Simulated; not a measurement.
# The first electron to leave Eu¹¹⁺

Aim: remove one electron from each of the outer sub-shells of Eu¹¹⁺ ([Kr] 4d10 4f3 5s2 5p1) in turn, let the ion relax, and find the cheapest removal. The parent's configuration is the lowest that an earlier search found at this level.

The numbers are computed with a radial shooting solver on a logarithmic mesh, Libxc functionals (scalar-relativistic Kohn-Sham, BLYP, spin-polarised, spherical densities, finite nucleus; open shells are filled with parallel spins first), except any that are marked as measured or tabulated.

5 further runs of the same task are left out: 1 that didn't finish, 4 set aside as unsound or not needed.

### 1 The atom as given

```
element            : europium (Z = 63)
charge             : +11
electrons          : 52
configuration      : [Kr] 4d10 4f3 5s2 5p1
nuclear rms radius : 5.1115 fm
```

Outer shells as boxes (Hund's rule):

Eu¹¹⁺
```
[Kr] core
4d [↑↓][↑↓][↑↓][↑↓][↑↓]
4f [↑ ][↑ ][↑ ][  ][  ][  ][  ]
5s [↑↓]
5p [↑ ][  ][  ]
```

In the logs a row gives level, spin channel, occupation and eigenvalue; Etot, Ekin, Encl (electron-nucleus), Eh (Hartree) and Exc are energies, all in hartree; err is the last residual, it the number of iterations.

### 2 The parent, Eu¹¹⁺

The parent was computed earlier with the same settings: E = -10809.913239 hartree. Its outer levels (eV):

| level | occupation | energy (eV) |
| --- | --- | --- |
| 4d up | 5 | -335.21 |
| 4d down | 5 | -331.68 |
| 5s up | 1 | -212.52 |
| 5s down | 1 | -209.29 |
| 4f up | 3 | -196.51 |
| 4f down | 0 | -192.90 |
| 5p up | 1 | -183.66 |
| 5p down | 0 | -180.63 |

### 3 Remove 5p: [Kr] 4d10 4f3 5s2

Settings of this run:

```text
Z 63
configuration [Kr] 4d10 4f3 5s2
relativity scalar-relativistic
functional b88,lyp
spin polarised
nucleus finite rms 5.1115 fm
c 137.035999084
```

The log of the run:

```text
1s      1   1.0000       -1786.00648524
2s      1   1.0000        -300.38554744
2p      1   3.0000        -268.59223560
3s      1   1.0000         -72.78081558
3p      1   3.0000         -62.88365470
3d      1   5.0000         -49.63400202
4s      1   1.0000         -21.03503845
4p      1   3.0000         -17.72614561
4d      1   5.0000         -13.10121903
4f      1   3.0000          -7.98745275
5s      1   1.0000          -8.46023186
1s      2   1.0000       -1786.00679173
2s      2   1.0000        -300.38452060
2p      2   3.0000        -268.59165832
3s      2   1.0000         -72.72477841
3p      2   3.0000         -62.82803331
3d      2   5.0000         -49.59114897
4s      2   1.0000         -20.90855875
4p      2   3.0000         -17.60198776
4d      2   5.0000         -12.97989507
4f      2   0.0000          -7.86826807
5s      2   1.0000          -8.39198367
Etot -10802.85414870611
Ekin 11575.694282764112
Encl -25895.636521335386
Eh 3751.818230536608
Exc -234.73014067144481
err 2.651118351062115e-09
it 16
```

E − E(parent) = 192.09 eV.

### 4 Remove 4f: [Kr] 4d10 4f2 5s2 5p1

Settings of this run:

```text
Z 63
configuration [Kr] 4d10 4f2 5s2 5p1
relativity scalar-relativistic
functional b88,lyp
spin polarised
nucleus finite rms 5.1115 fm
c 137.035999084
```

The log of the run:

```text
1s      1   1.0000       -1786.34195137
2s      1   1.0000        -300.78088322
2p      1   3.0000        -268.97967377
3s      1   1.0000         -73.23827544
3p      1   3.0000         -63.33958280
3d      1   5.0000         -50.08701232
4s      1   1.0000         -21.39997732
4p      1   3.0000         -18.07642559
4d      1   5.0000         -13.43345166
4f      1   2.0000          -8.30361144
5s      1   1.0000          -8.62262578
5p      1   1.0000          -7.52102990
1s      2   1.0000       -1786.33721175
2s      2   1.0000        -300.77759591
2p      2   3.0000        -268.97509761
3s      2   1.0000         -73.19494391
3p      2   3.0000         -63.29599259
3d      2   5.0000         -50.05256873
4s      2   1.0000         -21.30374715
4p      2   3.0000         -17.98140476
4d      2   5.0000         -13.33846298
4f      2   0.0000          -8.20423761
5s      2   1.0000          -8.52018970
5p      2   0.0000          -7.42240771
Etot -10802.153908568995
Ekin 11575.337708508294
Encl -25875.419139847938
Eh 3732.0024769908714
Exc -234.0749542202205
err 8.858425615886542e-09
it 15
```

E − E(parent) = 211.14 eV.

### 5 Remove 5s: [Kr] 4d10 4f3 5s1 5p1

Settings of this run:

```text
Z 63
configuration [Kr] 4d10 4f3 5s1 5p1
relativity scalar-relativistic
functional b88,lyp
spin polarised
nucleus finite rms 5.1115 fm
c 137.035999084
```

The log of the run:

```text
1s      1   1.0000       -1786.05392262
2s      1   1.0000        -300.43308480
2p      1   3.0000        -268.63945041
3s      1   1.0000         -72.83271939
3p      1   3.0000         -62.93570556
3d      1   5.0000         -49.68588836
4s      1   1.0000         -21.08864279
4p      1   3.0000         -17.77961759
4d      1   5.0000         -13.15562158
4f      1   3.0000          -8.04499819
5s      1   1.0000          -8.53444687
5p      1   1.0000          -7.44500931
1s      2   1.0000       -1786.04355413
2s      2   1.0000        -300.42592029
2p      2   3.0000        -268.63111201
3s      2   1.0000         -72.76806077
3p      2   3.0000         -62.87081412
3d      2   5.0000         -49.63423972
4s      2   1.0000         -20.94339496
4p      2   3.0000         -17.63492411
4d      2   5.0000         -13.00850759
4f      2   0.0000          -7.88870055
5s      2   0.0000          -8.36524481
5p      2   0.0000          -7.28876887
Etot -10801.891269809264
Ekin 11574.43739084905
Encl -25891.082430235117
Eh 3749.5295246886844
Exc -234.77575511188167
err 1.0868647758411261e-08
it 15
```

E − E(parent) = 218.29 eV.

### 6 Remove 4d: [Kr] 4d9 4f3 5s2 5p1

Settings of this run:

```text
Z 63
configuration [Kr] 4d9 4f3 5s2 5p1
relativity scalar-relativistic
functional b88,lyp
spin polarised
nucleus finite rms 5.1115 fm
c 137.035999084
```

The log of the run:

```text
1s      1   1.0000       -1786.57428550
2s      1   1.0000        -300.99334653
2p      1   3.0000        -269.19889620
3s      1   1.0000         -73.32232379
3p      1   3.0000         -63.42647859
3d      1   5.0000         -50.19115566
4s      1   1.0000         -21.48263050
4p      1   3.0000         -18.15742168
4d      1   5.0000         -13.51222723
4f      1   3.0000          -8.36784708
5s      1   1.0000          -8.64995769
5p      1   1.0000          -7.54379592
1s      2   1.0000       -1786.56923882
2s      2   1.0000        -300.96774887
2p      2   3.0000        -269.17669174
3s      2   1.0000         -73.24918251
3p      2   3.0000         -63.35196040
3d      2   5.0000         -50.12375061
4s      2   1.0000         -21.28857834
4p      2   3.0000         -17.96671214
4d      2   4.0000         -13.32504950
4f      2   0.0000          -8.18558512
5s      2   1.0000          -8.51437875
5p      2   0.0000          -7.41799299
Etot -10797.165285544526
Ekin 11570.270289691553
Encl -25861.072978803448
Eh 3727.602908174281
Exc -233.96550460691054
err 4.233321025472981e-09
it 16
```

E − E(parent) = 346.89 eV.

### 7 What came out

```csv
case,final configuration,Δ-SCF (eV),−ε of the level emptied (eV)
remove 5p,[Kr] 4d10 4f3 5s2,192.09,183.66
remove 4f,[Kr] 4d10 4f2 5s2 5p1,211.14,196.51
remove 5s,[Kr] 4d10 4f3 5s1 5p1,218.29,209.29
remove 4d,[Kr] 4d9 4f3 5s2 5p1,346.89,331.68
```

What this shows: Removal from 5p costs least (192.09 eV), ahead of 4f (211.14 eV). 5p is also the highest occupied level of the parent. NIST lists 213 eV (theoretical); its ground configuration differs from the one found lowest here for the parent. Open shells are spherical and high-spin; term and fine-structure splittings are not resolved. Spin-orbit splitting is averaged out at the scalar-relativistic level.

Cost: 5 timed runs behind this took 0.29 to 0.31 s of wall time each (median 0.3 s), on one thread (processor not recorded).
